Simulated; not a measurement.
# TiGe2Se3: one candidate of a structure search

Where does this trial cell of TiGe2Se3 go when cell and atoms are let free?

Computed with an electronic-structure code (DFT PBE, scalar-relativistic, plane waves, PAW, unless a step's input says otherwise).

### 1 The structure to begin with

It takes space group P6/mmm (No. 191, hexagonal). Conventional cell: a = 4.688 Å, b = 4.688 Å, c = 7.796 Å, α = 90.00°, β = 90.00°, γ = 120.00°. Ti (site symmetry 6/mmm) is surrounded by 6 Se at 2.71 Å. Around Ge (site symmetry -6m2) lie 3 Ge at 2.71 Å and 3 Se at 2.71 Å. Around Se (site symmetry -6m2) lie 3 Se at 2.71 Å and 3 Ti at 2.71 Å. Se (site symmetry 6/mmm) has 6 Ge at 2.71 Å as nearest neighbours.

As a file:

```
CELL_PARAMETERS angstrom
4.68796 0.00000 0.00000
-2.34398 4.05989 0.00000
0.00000 0.00000 7.79554
ATOMIC_POSITIONS crystal
Ti 0.00000 0.00000 0.00000
Ge 0.33333 0.66667 0.50000
Ge 0.66667 0.33333 0.50000
Se 0.33333 0.66667 0.00000
Se 0.66667 0.33333 0.00000
Se 0.00000 0.00000 0.50000
```

Recipe of the guess: random cell by space group and Wyckoff sites (P6/mmm, No. 191). The dimensions are guesses.

### 2 The guess as it stands, on a coarse mesh

input.yaml

```yaml
crystal:
  lattice:
    - [4.68795901, 0.0, 0.0]
    - [-2.3439795, 4.05989159, 0.0]
    - [0.0, 0.0, 7.79554462]
  atoms:
    - { symbol: Ti, position: [0.0, 0.0, 0.0], spin: 1.0 }
    - { symbol: Ge, position: [0.33333333, 0.66666667, 0.5] }
    - { symbol: Ge, position: [0.66666667, 0.33333333, 0.5] }
    - { symbol: Se, position: [0.33333333, 0.66666667, 0.0] }
    - { symbol: Se, position: [0.66666667, 0.33333333, 0.0] }
    - { symbol: Se, position: [0.0, 0.0, 0.5] }
basis:
  ecutwfc: 420
kpoints:
  mp_grid: { grid: [6, 6, 2] }
hamiltonian:
  xc: pbe
scf:
  occupations: { method: gaussian, width: 0.1 }
  lower_state_search: "off"
output:
  forces: true
  stress: true
  eigenvalues: true
  populations: true
magnetization:
  spin_polarized: true
```

Started as:

```console
> dft run input.yaml --threads 1 --pin off --max-ram 2560MiB --backend cpu --events-out ev --progress --plain --runs-dir out
```

Output (excerpt; [...] marks lines left out):

```text
[...]
SCF converged after 23 iterations
Magnetization: 1.0003 μB (44.5002 up, 43.4998 down)
Absolute magnetization: 1.2316 μB (∫|ρ↑−ρ↓|, with the PAW one-centre terms)
Spin contamination: 0.0659 ħ² per cell (⟨S²⟩ above its minimum at these occupations)
Per-site moments (μB) at R_I (Å): [(0.8255762314055081, 1.1164701878770202), (0.004073805132284793, 1.1164701878770202), (0.0040738051322847905, 1.1164701878770202), (-0.03231476034023853, 1.1164701878770202), (-0.032314760340238675, 1.1164701878770202), (-0.02521718206768241, 1.1164701878770202)]
Free energy (F): -27495.366637 eV
[...]
E sigma→0 (E₀):  -27495.351248 eV
Entropy (-TS):   -0.030780 eV (-5.130 meV/atom)
[...]
  atom   4  Se     0.00000000    -0.00000000    -0.00000000
  atom   5  Se    -0.00000000     0.00000000     0.00000000
  atom   6  Se     0.00000000     0.00000000    -0.00000000
[...]
--- Stress (GPa, compression-positive) ---
        6.118440       0.000000       0.000000
        0.000000       6.118440       0.000000
        0.000000       0.000000      -3.325637
  P = ⅓ Tr σ = 2.9704 GPa (29.704 kbar)
--- Band table (eV; the first three rows and the last of 28) ---
[...]
--- Löwdin populations: 6 sites ---
  site symbol       q [e]    m [muB]
     0     Ti     11.2269     1.1133
     1     Ge     13.9924     0.0080
     2     Ge     13.9924     0.0080
     3     Se     16.2591    -0.0555
     4     Se     16.2591    -0.0555
     5     Se     15.9152    -0.0349
  spilling = 0.004032 (of n_electrons = 88.000000)
```

Wall time 29 s (1 thread of Arm Neoverse V2, shared host); peak memory 0.52 GiB.

By site:

```csv
atom,moment in the atom's sphere (μB),Löwdin electrons
Ti1,0.83,11.23
Ge2,0.00,13.99
Ge3,0.00,13.99
Se4,-0.03,16.26
Se5,-0.03,16.26
Se6,-0.03,15.92
```

The Löwdin counts miss 0.36 of the 88 electrons, which the atomic orbitals do not span, so they are no charges.

The probe gives pressure 3.0 GPa, largest force 0.00 eV/Å, gap on this mesh none (metal). A guess like this is first relaxed loosely on the coarse mesh.

### 3 A loose first relaxation

input.yaml, as its differences from that of step 2:

```diff
@@ -28 +28,6 @@
   spin_polarized: true
+relax:
+  adjacent_minimum: "off"
+  f_tol: 0.04
+  max_steps: 70
+  cell: { stress_tol: 0.4 }
```

Started as:

```console
> dft run input.yaml --threads 1 --pin off --max-ram 2560MiB --backend cpu --events-out ev --progress --plain --runs-dir out
```

Output:

```text
Warning: RAYON_NUM_THREADS=1 ignored (pool sized by the plan → 1); use --threads N
Engine: dft, aarch64-unknown-linux-gnu
Pseudopotentials: kind: paw
Pseudopotential: Ti, paw, valence charge 12, recommended cutoff 420 eV (normal), Ti.paw
Pseudopotential: Ge, paw, valence charge 14, recommended cutoff 420 eV (normal), Ge.paw
Pseudopotential: Se, paw, valence charge 16, recommended cutoff 420 eV (normal), Se.paw
Functional definition: PBE
  parameter kappa = 0.804
  parameter beta = 0.06672455060314922
  exchange = pbe_x(kappa = kappa, mu = beta*pi^2/3)
  correlation = pbe_c(beta = beta)
Crystal: 6 atoms, lattice volume = 148.370 Å³
Basis set: ecut = 420 eV, 2901 PW (Γ), exchange–correlation on 64×64×108 points (8 copies of the dense FFT grid, shifted against one another)
Bands: 54, of which v1, the nominal top of the filled ones, is band 44 counted from 1 (43 counted from 0)
Symmetry: 24 space group operations
Space group: P6/mmm (ITA 191), of the structure as read, at distance tolerance 5.3e-5 Å
Magnetic group: BNS 191.233 (UNI 1463), of the structure as read, at distance tolerance 5.3e-5 Å
k-points: 14 of 72
Non-local potential: Ti, projectors of the file, l = 0: 3, l = 1: 2, l = 2: 3, l = 3: 1
Non-local potential: Ge, projectors of the file, l = 0: 2, l = 1: 2, l = 2: 3, l = 3: 1
Non-local potential: Se, projectors of the file, l = 0: 2, l = 1: 2, l = 2: 3, l = 3: 1
PAW form: soft (Blöchl's): semilocal exchange-correlation on the pseudo side does not see the compensation charge
PAW one-centre angular grid: Ti, 590 points (default); XC on 64 Gauss nodes
PAW one-centre angular grid: Ge, 590 points (default); XC on 64 Gauss nodes
PAW one-centre angular grid: Se, 590 points (default); XC on 64 Gauss nodes
Initial density: superposition of atomic densities (chi_scale 0.1, normalization cell, long waves kept (reshape's long-wave potential 0.21 eV rms))
Starting moments: Σ|m| = 1 μB on 1 of 6 sites
Initial wavefunctions: pseudopotential atomic-orbital guess
Functional: x = pbe(κ = 0.804, μ = 0.2195149727645171), c = pbe(β = 0.06672455060314922)
SCF iter   1: F=—  HF=-27502.817391 eV  |F-HF|=—  |Δ(HF+E_count)|=         —  Δρ=1.03e-1 (↑1.03e-1 ↓8.39e-2)  dr2=1.52e2  dr2_m=1.99e-1  M=1.619 μB ∫|m|=1.737 μB  β_m=1.00  ethr=3.10e-3  ⟨swp⟩=6.1  Hψ=5703  notcnv=0  defer=3
preconditioner: auto → Kerker (q_TF=auto, 2.501 Å⁻¹)  [metal: Δε(μ)=0.013 eV  Ē_g=14.290 eV  σ=0.100 eV  W_gap=0.07  n_scr=36 (ndim 8)  ℏωp=21.6 eV  f_vac=0.016  D(μ)=7.94/eV (n_scr^D=72)]
spin=Collinear: Kerker preconditioning applied to the charge; magnetization (m = ρ↑ − ρ↓) channel mixes plain (no charge-response kernel on spin).
SCF iter   2: F=—  HF=-27499.168603 eV  |F-HF|=—  |Δ(HF+E_count)|=    3.65e0  Δρ=7.04e-2 (↑7.04e-2 ↓2.83e-2)  dr2=1.91e1  dr2_m=8.10e-1  M=0.026 μB ∫|m|=0.190 μB  β_m=0.30  ethr=3.10e-3  ⟨swp⟩=3.7  Hψ=3394  notcnv=0  defer=86
SCF iter   3: F=—  HF=-27496.555151 eV  |F-HF|=—  |Δ(HF+E_count)|=    2.61e0  Δρ=3.84e-2 (↑3.84e-2 ↓1.76e-2)  dr2=6.70e0  dr2_m=2.24e-1  M=0.311 μB ∫|m|=0.469 μB  β_m=0.30  ethr=3.10e-3  ⟨swp⟩=3.0  Hψ=3356  notcnv=0  defer=60
SCF iter   4: F=—  HF=-27501.385329 eV  |F-HF|=—  |Δ(HF+E_count)|=    4.83e0  Δρ=1.21e-1 (↑1.21e-1 ↓9.89e-2)  dr2=1.53e2  dr2_m=1.82e-1  M=1.287 μB ∫|m|=1.335 μB  β_m=1.00  ethr=3.10e-3  ⟨swp⟩=3.7  Hψ=3574  notcnv=0  defer=59
SCF iter   5: F=—  HF=-27495.840624 eV  |F-HF|=—  |Δ(HF+E_count)|=    5.54e0  Δρ=3.92e-2 (↑3.92e-2 ↓1.12e-2)  dr2=7.26e0  dr2_m=3.07e-1  M=0.291 μB ∫|m|=0.311 μB  β_m=0.30  ethr=3.10e-3  ⟨swp⟩=3.1  Hψ=3415  notcnv=0  defer=69
SCF iter   6: F=—  HF=-27495.346134 eV  |F-HF|=—  |Δ(HF+E_count)|=   4.94e-1  Δρ=1.12e-2 (↑1.12e-2 ↓7.36e-3)  dr2=8.19e-1  dr2_m=1.30e-2  M=0.779 μB ∫|m|=0.789 μB  β_m=1.00  ethr=3.10e-3  ⟨swp⟩=2.1  Hψ=1933  notcnv=0  defer=67
SCF iter   7: F=—  HF=-27495.363912 eV  |F-HF|=—  |Δ(HF+E_count)|=   1.78e-2  Δρ=1.65e-2 (↑1.65e-2 ↓3.72e-3)  dr2=6.54e-1  dr2_m=1.24e-1  M=1.242 μB ∫|m|=1.336 μB  β_m=1.00  ethr=9.31e-4  ⟨swp⟩=2.2  Hψ=2075  notcnv=0  defer=66
SCF iter   8: F=—  HF=-27495.474668 eV  |F-HF|=—  |Δ(HF+E_count)|=   1.11e-1  Δρ=1.94e-2 (↑1.94e-2 ↓6.62e-3)  dr2=2.24e0  dr2_m=6.02e-2  M=1.486 μB ∫|m|=1.744 μB  β_m=1.00  ethr=7.44e-4  ⟨swp⟩=2.2  Hψ=1726  notcnv=0  defer=63
SCF iter   9: F=—  HF=-27495.364280 eV  |F-HF|=—  |Δ(HF+E_count)|=   1.10e-1  Δρ=8.26e-3 (↑5.42e-3 ↓8.26e-3)  dr2=5.53e-1  dr2_m=4.96e-3  M=1.303 μB ∫|m|=1.685 μB  β_m=0.30  ethr=7.44e-4  ⟨swp⟩=2.0  Hψ=1705  notcnv=0  defer=63
SCF iter  10: F=—  HF=-27495.368024 eV  |F-HF|=—  |Δ(HF+E_count)|=   3.74e-3  Δρ=6.97e-3 (↑4.27e-3 ↓6.97e-3)  dr2=4.13e-1  dr2_m=3.42e-3  M=1.292 μB ∫|m|=1.656 μB  β_m=0.30  ethr=6.29e-4  ⟨swp⟩=1.2  Hψ=1625  notcnv=0  defer=62
Mixer restart at iter 10: flushing history
spin-set hold released at iteration 10 (site moments contracting): the magnetisation degrees of freedom join the quasi-Newton model from the next iteration; the mixer history was flushed
SCF iter  11: F=—  HF=-27495.358494 eV  |F-HF|=—  |Δ(HF+E_count)|=   9.53e-3  Δρ=1.04e-2 (↑1.04e-2 ↓3.89e-3)  dr2=1.58e-1  dr2_m=6.55e-2  M=0.955 μB ∫|m|=1.305 μB  β_m=0.25  ethr=4.69e-4  ⟨swp⟩=2.0  Hψ=1717  notcnv=0  defer=62
SCF iter  12: F=—  HF=-27495.354493 eV  |F-HF|=—  |Δ(HF+E_count)|=   4.00e-3  Δρ=4.81e-3 (↑4.81e-3 ↓3.79e-3)  dr2=8.06e-3  dr2_m=2.42e-2  M=1.046 μB ∫|m|=1.394 μB  β_m=0.09  ethr=1.79e-4  ⟨swp⟩=2.1  Hψ=1794  notcnv=0  defer=63
SCF iter  13: F=—  HF=-27495.357013 eV  |F-HF|=—  |Δ(HF+E_count)|=   2.52e-3  Δρ=3.45e-3 (↑3.14e-3 ↓3.45e-3)  dr2=4.52e-3  dr2_m=1.42e-2  M=1.064 μB ∫|m|=1.404 μB  β_m=0.30  ethr=9.16e-6  ⟨swp⟩=1.6  Hψ=1505  notcnv=0  defer=63
SCF iter  14: F=—  HF=-27495.364071 eV  |F-HF|=—  |Δ(HF+E_count)|=   7.06e-3  Δρ=1.59e-3 (↑1.59e-3 ↓1.25e-3)  dr2=9.73e-4  dr2_m=2.58e-3  M=1.020 μB ∫|m|=1.318 μB  β_m=0.59  ethr=5.13e-6  ⟨swp⟩=2.0  Hψ=2033  notcnv=0  defer=63
SCF iter  15: F=—  HF=-27495.365933 eV  |F-HF|=—  |Δ(HF+E_count)|=   1.86e-3  Δρ=6.62e-4 (↑6.62e-4 ↓1.01e-4)  dr2=6.07e-4  dr2_m=1.56e-4  M=1.000 μB ∫|m|=1.266 μB  β_m=0.79  ethr=1.11e-6  ⟨swp⟩=2.0  Hψ=2687  notcnv=0  defer=63
SCF iter  16: F=—  HF=-27495.366535 eV  |F-HF|=—  |Δ(HF+E_count)|=   6.02e-4  Δρ=2.05e-4 (↑2.05e-4 ↓5.84e-5)  dr2=2.95e-5  dr2_m=1.32e-5  M=1.003 μB ∫|m|=1.248 μB  β_m=0.84  ethr=6.90e-7  ⟨swp⟩=2.0  Hψ=2696  notcnv=0  defer=63
SCF iter  17: F=—  HF=-27495.366608 eV  |F-HF|=—  |Δ(HF+E_count)|=   7.28e-5  Δρ=1.16e-4 (↑1.16e-4 ↓3.23e-5)  dr2=1.33e-5  dr2_m=3.92e-6  M=1.002 μB ∫|m|=1.243 μB  β_m=0.88  ethr=3.35e-8  ⟨swp⟩=2.1  Hψ=2722  notcnv=0  defer=63
SCF iter  18: F=—  HF=-27495.366633 eV  |F-HF|=—  |Δ(HF+E_count)|=   2.49e-5  Δρ=4.71e-5 (↑4.71e-5 ↓2.10e-5)  dr2=7.20e-6  dr2_m=6.38e-7  M=1.000 μB ∫|m|=1.239 μB  β_m=0.91  ethr=1.51e-8  ⟨swp⟩=2.1  Hψ=2702  notcnv=0  defer=63
SCF iter  19: F=—  HF=-27495.366637 eV  |F-HF|=—  |Δ(HF+E_count)|=   4.22e-6  Δρ=2.35e-5 (↑2.35e-5 ↓1.21e-5)  dr2=3.31e-6  dr2_m=1.10e-7  M=1.000 μB ∫|m|=1.237 μB  β_m=0.95  ethr=8.18e-9  ⟨swp⟩=2.0  Hψ=2708  notcnv=0  defer=63
SCF iter  20: F=—  HF=-27495.366637 eV  |F-HF|=—  |Δ(HF+E_count)|=   6.80e-7  Δρ=1.16e-5 (↑1.16e-5 ↓6.59e-6)  dr2=7.36e-7  dr2_m=4.36e-8  M=1.000 μB ∫|m|=1.237 μB  β_m=0.83  ethr=3.76e-9  ⟨swp⟩=2.0  Hψ=2643  notcnv=0  defer=63
SCF iter  21: F=—  HF=-27495.366638 eV  |F-HF|=—  |Δ(HF+E_count)|=   6.10e-8  Δρ=1.88e-5 (↑1.88e-5 ↓4.08e-6)  dr2=1.49e-6  dr2_m=8.73e-8  M=1.001 μB ∫|m|=1.237 μB  β_m=0.67  ethr=8.36e-10  ⟨swp⟩=2.0  Hψ=2692  notcnv=0  defer=63
iter 22 did not close the SCF: its close was put off for a magnetic moment that had not settled (scf_convergence_deferred on its scf_iter line)
SCF iter  22: F=-27495.366637 eV  HF=-27495.366637 eV  |F-HF|=2.49e-8  |Δ(HF+E_count)|=   7.45e-8  Δρ=3.10e-6 (↑3.10e-6 ↓1.63e-6)  dr2=5.54e-8  dr2_m=1.56e-9  M=1.000 μB ∫|m|=1.237 μB  β_m=0.83  ethr=1.14e-10  ⟨swp⟩=8.6  Hψ=5768  notcnv=0
SCF iter  23: F=-27495.366637 eV  HF=-27495.366637 eV  |F-HF|=9.68e-10  |Δ(HF+E_count)|=   8.31e-9  Δρ=9.92e-7 (↑9.92e-7 ↓7.51e-7)  dr2=8.56e-9  dr2_m=1.68e-10  M=1.000 μB ∫|m|=1.237 μB  ethr=6.29e-11  ⟨swp⟩=2.1  Hψ=4493  notcnv=0
SCF 1 converged in 23 iterations: F = -27495.366637 eV  dr2 = 8.56e-9
relax step   1: F+E_penalty+E_count = -27495.36663745 eV  Δ(F+E_penalty+E_count) = +0.000e0 eV  max|allowed force component| = 1.110e-16 eV/Å  Δτ_max = 0.0000 Å  P = +2.970 GPa  Ω = 148.370 Å³  (23 SCF iters, dr2 threshold 1.00e-7 eV, accepted)
[... from here on, the SCF cycles and remarks between the steps are left out ...]
relax step   2: F+E_penalty+E_count = -27495.83090415 eV  Δ(F+E_penalty+E_count) = -4.643e-1 eV  max|allowed force component| = 2.629e-16 eV/Å  Δτ_max = 0.0000 Å  P = -0.759 GPa  Ω = 149.143 Å³  energy of the carried Pulay correction = -4.990e-5 eV  (11 SCF iters, dr2 threshold 6.00e-7 eV, accepted)
relax step   3: F+E_penalty+E_count = -27496.21752769 eV  Δ(F+E_penalty+E_count) = -3.866e-1 eV  max|allowed force component| = 7.401e-17 eV/Å  Δτ_max = 0.0000 Å  P = -4.182 GPa  Ω = 148.696 Å³  energy of the carried Pulay correction = +1.629e-5 eV  (11 SCF iters, dr2 threshold 6.00e-7 eV, accepted)
relax step   4: F+E_penalty+E_count = -27496.55714707 eV  Δ(F+E_penalty+E_count) = -3.396e-1 eV  max|allowed force component| = 2.222e-16 eV/Å  Δτ_max = 0.0000 Å  P = -5.458 GPa  Ω = 144.638 Å³  energy of the carried Pulay correction = +4.308e-4 eV  (10 SCF iters, dr2 threshold 6.00e-7 eV, accepted)
relax step   5: F+E_penalty+E_count = -27496.96876891 eV  Δ(F+E_penalty+E_count) = -4.116e-1 eV  max|allowed force component| = 1.113e-16 eV/Å  Δτ_max = 0.0000 Å  P = -3.333 GPa  Ω = 133.969 Å³  energy of the carried Pulay correction = +1.535e-3 eV  (11 SCF iters, dr2 threshold 6.00e-7 eV, accepted)
relax step   6: F+E_penalty+E_count = -27497.25792838 eV  Δ(F+E_penalty+E_count) = -2.892e-1 eV  max|allowed force component| = 1.742e-16 eV/Å  Δτ_max = 0.0000 Å  P = -1.076 GPa  Ω = 124.392 Å³  energy of the carried Pulay correction = +2.601e-3 eV  (15 SCF iters, dr2 threshold 6.00e-7 eV, accepted)
relax step   7: F+E_penalty+E_count = -27497.26488997 eV  Δ(F+E_penalty+E_count) = -6.962e-3 eV  max|allowed force component| = 5.400e-17 eV/Å  Δτ_max = 0.0000 Å  P = +1.853 GPa  Ω = 118.207 Å³  energy of the carried Pulay correction = +3.337e-3 eV  (14 SCF iters, dr2 threshold 6.00e-7 eV, accepted)
relax step   8: F+E_penalty+E_count = -27497.29239693 eV  Δ(F+E_penalty+E_count) = -2.751e-2 eV  max|allowed force component| = 1.766e-16 eV/Å  Δτ_max = 0.0000 Å  P = -0.417 GPa  Ω = 122.330 Å³  energy of the carried Pulay correction = +2.847e-3 eV  (12 SCF iters, dr2 threshold 6.00e-7 eV, accepted)
relax step   9: F+E_penalty+E_count = -27497.29402126 eV  Δ(F+E_penalty+E_count) = -1.624e-3 eV  max|allowed force component| = 3.701e-17 eV/Å  Δτ_max = 0.0000 Å  P = +0.020 GPa  Ω = 121.509 Å³  energy of the carried Pulay correction = +2.943e-3 eV  (8 SCF iters, dr2 threshold 6.00e-7 eV, accepted)
relax step  10: F+E_penalty+E_count = -27497.29317076 eV  Δ(F+E_penalty+E_count) = +8.505e-4 eV  max|allowed force component| = 7.941e-17 eV/Å  Δτ_max = 0.0000 Å  P = +0.038 GPa  Ω = 121.509 Å³  stress off target by 1.52e-1 GPa  SCF on the basis re-selected at this cell (its energy is not comparable with the rows above)  (8 SCF iters)
basis re-selected at this cell: Δ(F+E_penalty+E_count) = +8.505e-4 eV, ΔP = +0.018 GPa vs the last step (what re-selecting the basis moved, of the pressure what is left beyond the Pulay correction that the steps carried, after the strain that the cell walked since its last selection, with what the two solves' SCF thresholds leave and, on support functions, any second-order correction that the steps lacked; it is no measure of the basis error at this ecutwfc). The dense FFT grid was sized anew with the basis: this SCF ran on 36×36×40 points, the steps before it on 32×32×54, so part of this shift can come from that change (see relax.cell in the input reference). This SCF's stress stands 1.52e-1 GPa from its target on what of the cell is left free (relax.cell.stress_tol is 4.00e-1 GPa) and its largest allowed force component is 7.94e-17 eV/Å (relax.f_tol is 4.00e-2 eV/Å): within both
SCF converged after 8 iterations
Magnetization: 1.3819 μB (44.6909 up, 43.3091 down)
Absolute magnetization: 1.5236 μB (∫|ρ↑−ρ↓|, with the PAW one-centre terms)
Spin contamination: 0.0424 ħ² per cell (⟨S²⟩ above its minimum at these occupations)
Per-site moments (μB) at R_I (Å): [(0.8096634952961513, 1.1709111708784103), (0.10545437361245033, 1.1709111708784103), (0.1054543736124502, 1.1709111708784103), (-0.029016691246122613, 1.1709111708784103), (-0.029016691246122682, 1.1709111708784103), (0.007195142133621253, 1.1709111708784103)]
Free energy (F): -27497.293171 eV
Harris-Foulkes:  -27497.293171 eV  (|F-HF|=2.69e-10)
Internal energy: -27497.268331 eV  (E = F + TS)
E sigma→0 (E₀):  -27497.280751 eV
Entropy (-TS):   -0.024840 eV (-4.140 meV/atom)
Fermi energy:    11.066242 eV
--- Per-component energies (eV) ---
  E_band       = -1458.725213
  E_kinetic    = 844.895699
  E_local      = -11765.063286  (includes V_loc(G=0)·N_el)
  E_nonlocal   = -946.048056
  E_hartree    = 5539.405612
  E_xc         = -560.689447
  E_vxc        = -544.776368  (∫ρ·V_xc dr)
  E_paw        = -10814.070608  (= ΣΔE_a)
  E_vpaw       = -126.543529  (= ΣTr[D̂ρ^β])
  E_aug_tail   = -0.001079  (compensation charges beyond the density's cutoff)
  E_ewald      = -9795.697165
  E_smearing   = -0.024840  (= −TS)
  E_closure    = -0.000000  (closes the sum)
  Σ components = -27497.293171   (vs F -27497.293171, Δ=0.00e0)
--- Forces (eV/Å), atoms counted from 1 ---
  atom   1  Ti     0.00000000    -0.00000000     0.00000000
  atom   2  Ge    -0.00000000    -0.00000000     0.00000000
  atom   3  Ge     0.00000000     0.00000000    -0.00000000
  atom   4  Se    -0.00000000    -0.00000000     0.00000000
  atom   5  Se     0.00000000     0.00000000    -0.00000000
  atom   6  Se    -0.00000000     0.00000000     0.00000000
  max |Σ_I F_I| component: 2.31e-17 eV/Å
--- Stress (GPa, compression-positive) ---
        0.132567       0.000000       0.000000
        0.000000       0.132567       0.000000
        0.000000       0.000000      -0.152046
  P = ⅓ Tr σ = 0.0377 GPa (0.377 kbar)
--- Band table (eV; the first three rows and the last of 28) ---
  k-point 0 ↑: bands = ["-46.9027", "-37.5048", "-37.5048", "-37.4243", "-37.4243", "-37.4022", "-36.8145", "-36.8099", "-36.8099", "-36.8089", "-36.8089", "-36.8060", "-36.8051", "-36.8051", "-36.8024", "-36.8024", "-23.3851", "-23.0286", "-23.0286", "-13.9242", "-13.8946", "-13.8946", "-13.8823", "-13.8823", "-13.8672", "-13.8650", "-13.8650", "-13.8464", "-13.8464", "-4.0481", "-2.6897", "-0.3958", "2.7593", "4.6860", "5.8972", "5.8972", "6.0786", "6.6286", "6.6286", "8.4564", "8.7192", "9.1637", "9.1637", "10.1035", "10.1035", "10.7327", "10.7327", "11.5010", "12.9584", "12.9584", "13.9405", "15.1761", "16.0017", "16.0017"]
[... 3 lines left out ...]
--- Relaxed structure (9 steps of the walk, 9 accepted, 1 SCFs on fresh bases) ---
  F+E_penalty+E_count = -27497.29317076 eV   max|allowed force component| = 7.941e-17 eV/Å   (the final SCF, on the basis selected at the relaxed cell)
  cell:  # Å, volume = 121.5092 Å³
    - [4.97134847867611, -3.0612567977434356e-9, 3.4109292979424887e-34]
    - [-2.485674236686929, 4.305314075129262, 1.2079642030938311e-33]
    - [1.8906629780962613e-33, 2.4578618715251397e-33, 5.677145070925627]
  atoms:
    - { symbol: Ti, position: [1.978577106452826e-34, -5.155584352782023e-35, 1.7491716068691807e-35] }
    - { symbol: Ge, position: [0.3333333333333333, 0.6666666666666665, 0.49999999999999994] }
    - { symbol: Ge, position: [0.6666666666666667, 0.33333333333333326, 0.49999999999999994] }
    - { symbol: Se, position: [0.3333333333333333, 0.6666666666666665, -4.658010818899142e-35] }
    - { symbol: Se, position: [0.6666666666666667, 0.33333333333333326, -4.555071149368625e-35] }
    - { symbol: Se, position: [-2.3227651272026057e-35, 2.7507430950386415e-35, 0.49999999999999994] }
--- Löwdin populations: 6 sites ---
  site symbol       q [e]    m [muB]
     0     Ti     11.2221     1.0306
     1     Ge     13.9371     0.1992
     2     Ge     13.9371     0.1992
     3     Se     16.2387    -0.0453
     4     Se     16.2387    -0.0453
     5     Se     16.1071    -0.0004
  spilling = 0.003628 (of n_electrons = 88.000000)
```

Wall time 3.2 min (1 thread of Arm Neoverse V2, shared host); peak memory 0.55 GiB.

Step by step:

```
step  E - E(step 1) (eV/cell)  largest force component (eV/Å)  pressure (GPa)  volume (Å³)
   1                   0.0000                          0.0000            2.97       148.37
   2                  -0.4643                          0.0000           -0.76       149.14
   3                  -0.8509                          0.0000           -4.18       148.70
   4                  -1.1905                          0.0000           -5.46       144.64
   5                  -1.6021                          0.0000           -3.33       133.97
   6                  -1.8913                          0.0000           -1.08       124.39
   7                  -1.8983                          0.0000            1.85       118.21
   8                  -1.9258                          0.0000           -0.42       122.33
   9                  -1.9274                          0.0000            0.02       121.51
  10                  -1.9265                          0.0000            0.04       121.51
```

Step 1 is the start. Step 10 repeats the geometry before it on a plane-wave basis chosen anew for that cell, so its energy need not be comparable with the rows above.

|  | before | after | change |
| --- | --- | --- | --- |
| a (Å) | 4.688 | 4.971 | +6.0 % |
| b (Å) | 4.688 | 4.971 | +6.0 % |
| c (Å) | 7.796 | 5.677 | -27.2 % |
| volume (Å³/atom) | 24.73 | 20.25 | -18.1 % |
| shortest distance (Å) | 2.707 | 2.839 | +4.9 % |
| space group (0.01 Å) | P6/mmm | P6/mmm | same |

The run keeps the 24 symmetry operations of the start, so it could not have lowered the symmetry.

By site:

```csv
atom,moment in the atom's sphere (μB),Löwdin electrons
Ti1,0.81,11.22
Ge2,0.11,13.94
Ge3,0.11,13.94
Se4,-0.03,16.24
Se5,-0.03,16.24
Se6,0.01,16.11
```

The Löwdin counts miss 0.32 of the 88 electrons, which the atomic orbitals do not span, so they are no charges.

(Part 1 of 4 ends here.)
